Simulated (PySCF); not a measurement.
# C2H7BN (SMILES CB(C)[NH]): U-r2SCAN/def2-TZVP

What is the vertical ionisation energy of C2H7BN at U-r2SCAN/def2-TZVP? 

The calculation is run with PySCF 2.14.0.

## (1) The system as given

C2H7BN has 11 atoms, charge 0, and is taken as a doublet. As SMILES, `CB(C)[NH]`. Geometry: relaxed at GFN2-xTB.

Bond lengths: C1–B2 1.639 Å, B2–C3 1.610 Å, B2–N4 1.307 Å, C1–H5 1.083 Å, C1–H6 1.084 Å, C1–H7 1.084 Å, C3–H8 1.086 Å, C3–H9 1.084 Å, C3–H10 1.086 Å, N4–H11 0.995 Å. Some angles: C1–B2–C3 113.0°, C1–B2–N4 121.8°, C3–B2–N4 125.2°, B2–C1–H5 111.6°, B2–C1–H6 108.7°, B2–C1–H7 108.6°, B2–C3–H8 110.4°, B2–C3–H9 110.6°, B2–C3–H10 110.5°, B2–N4–H11 149.6°.

## (2) A single-point energy at U-r2SCAN/def2-TZVP

run.py

```python
from pyscf import gto, dft

mol = gto.M(
    atom='''
C       -0.554350       1.162510      -0.504900
B       -0.125600      -0.390830      -0.203380
C        0.912590      -0.529840       1.019240
N       -0.599970      -1.385580      -0.906680
H       -1.263320       1.229210      -1.321470
H       -0.997970       1.580270       0.391940
H        0.337960       1.724890      -0.756540
H        0.471470      -0.147890       1.935140
H        1.184510      -1.568390       1.172320
H        1.815070       0.040070       0.819300
H       -1.180390      -1.714430      -1.644960
''',
    charge=0,
    max_memory=1860,
    basis='def2-tzvp',
    verbose=4,
    spin=1,
)

mf = dft.UKS(mol, xc='r2scan')
mf.grids.level = 3
mf.conv_tol = 1e-10
mf.kernel()
if not mf.converged:
    mf = mf.newton().run(mf.mo_coeff, mf.mo_occ)

e_tot = mf.e_tot
print('E = %.10f Eh' % e_tot)
```

Started as:

```
$ OMP_NUM_THREADS=1 python run.py
```

Output:

```text
PySCF version 2.14.0

[... 63 lines left out ...]
WARN: HOMO -0.286963417562225 >= LUMO -0.286963417562223
[... 54 lines left out ...]
converged SCF energy = -159.96385601696  <S^2> = 0.75815257  2S+1 = 2.008136
E = -159.9638560170 Eh
```

Wall time 2 min (1 thread of Arm Neoverse V1, shared host); peak memory 1.4 GiB.

## (3) The singlet cation

start.xyz

```xyz
11
C2H7BN
C     -0.554350     1.162510    -0.504900
B     -0.125600    -0.390830    -0.203380
C      0.912590    -0.529840     1.019240
N     -0.599970    -1.385580    -0.906680
H     -1.263320     1.229210    -1.321470
H     -0.997970     1.580270     0.391940
H      0.337960     1.724890    -0.756540
H      0.471470    -0.147890     1.935140
H      1.184510    -1.568390     1.172320
H      1.815070     0.040070     0.819300
H     -1.180390    -1.714430    -1.644960
```

run.py

```python
from pyscf import gto, dft

molecule = gto.M(
    atom='start.xyz',
    charge=1,
    verbose=3,
    basis='def2-tzvp',
    max_memory=1860,
)

ks = dft.RKS(molecule)
ks.xc = 'r2scan'
ks.grids.level = 3
ks.conv_tol = 1e-10
ks.kernel()
if not ks.converged:
    ks = ks.newton().run(ks.mo_coeff, ks.mo_occ)

e_tot = ks.e_tot
print(f'total energy: {e_tot:.8f} hartree')
```

Started as:

```
$ OMP_NUM_THREADS=1 python run.py
```

Output:

```text
converged SCF energy = -159.615315006302
total energy: -159.61531501 hartree
```

Run time: 58 s. Hardware: 1 thread of Arm Neoverse V1, shared host; peak memory 1.4 GiB.

## (4) What came out

Level: U-r2SCAN/def2-TZVP.

```
                                          quantity          value
                      doublet C2H7BN: total energy  -159.96386 Eh
                     doublet C2H7BN: dipole moment         0.85 D
doublet C2H7BN: HOMO energy (highest over α and β)       -6.31 eV
 doublet C2H7BN: LUMO energy (lowest over α and β)       -3.89 eV
                              doublet C2H7BN: ⟨S²⟩          0.758
                      singlet cation: total energy  -159.61532 Eh
                       singlet cation: HOMO energy      -14.03 eV
                       singlet cation: LUMO energy      -12.41 eV
                     singlet cation: HOMO–LUMO gap        1.62 eV
vertical ionisation energy (to the singlet cation)       9.484 eV
```

**Reading.** Removing an electron at fixed nuclei costs 9.48 eV (219 kcal/mol). Only the singlet of the ionised species was computed; a triplet could lie lower. Mulliken charges (doublet C2H7BN) run from -0.42 on C3 to +0.25 on H11; they depend strongly on the basis. Mulliken charges (singlet cation) run from -0.34 on C3 to +0.33 on H11; they depend strongly on the basis.
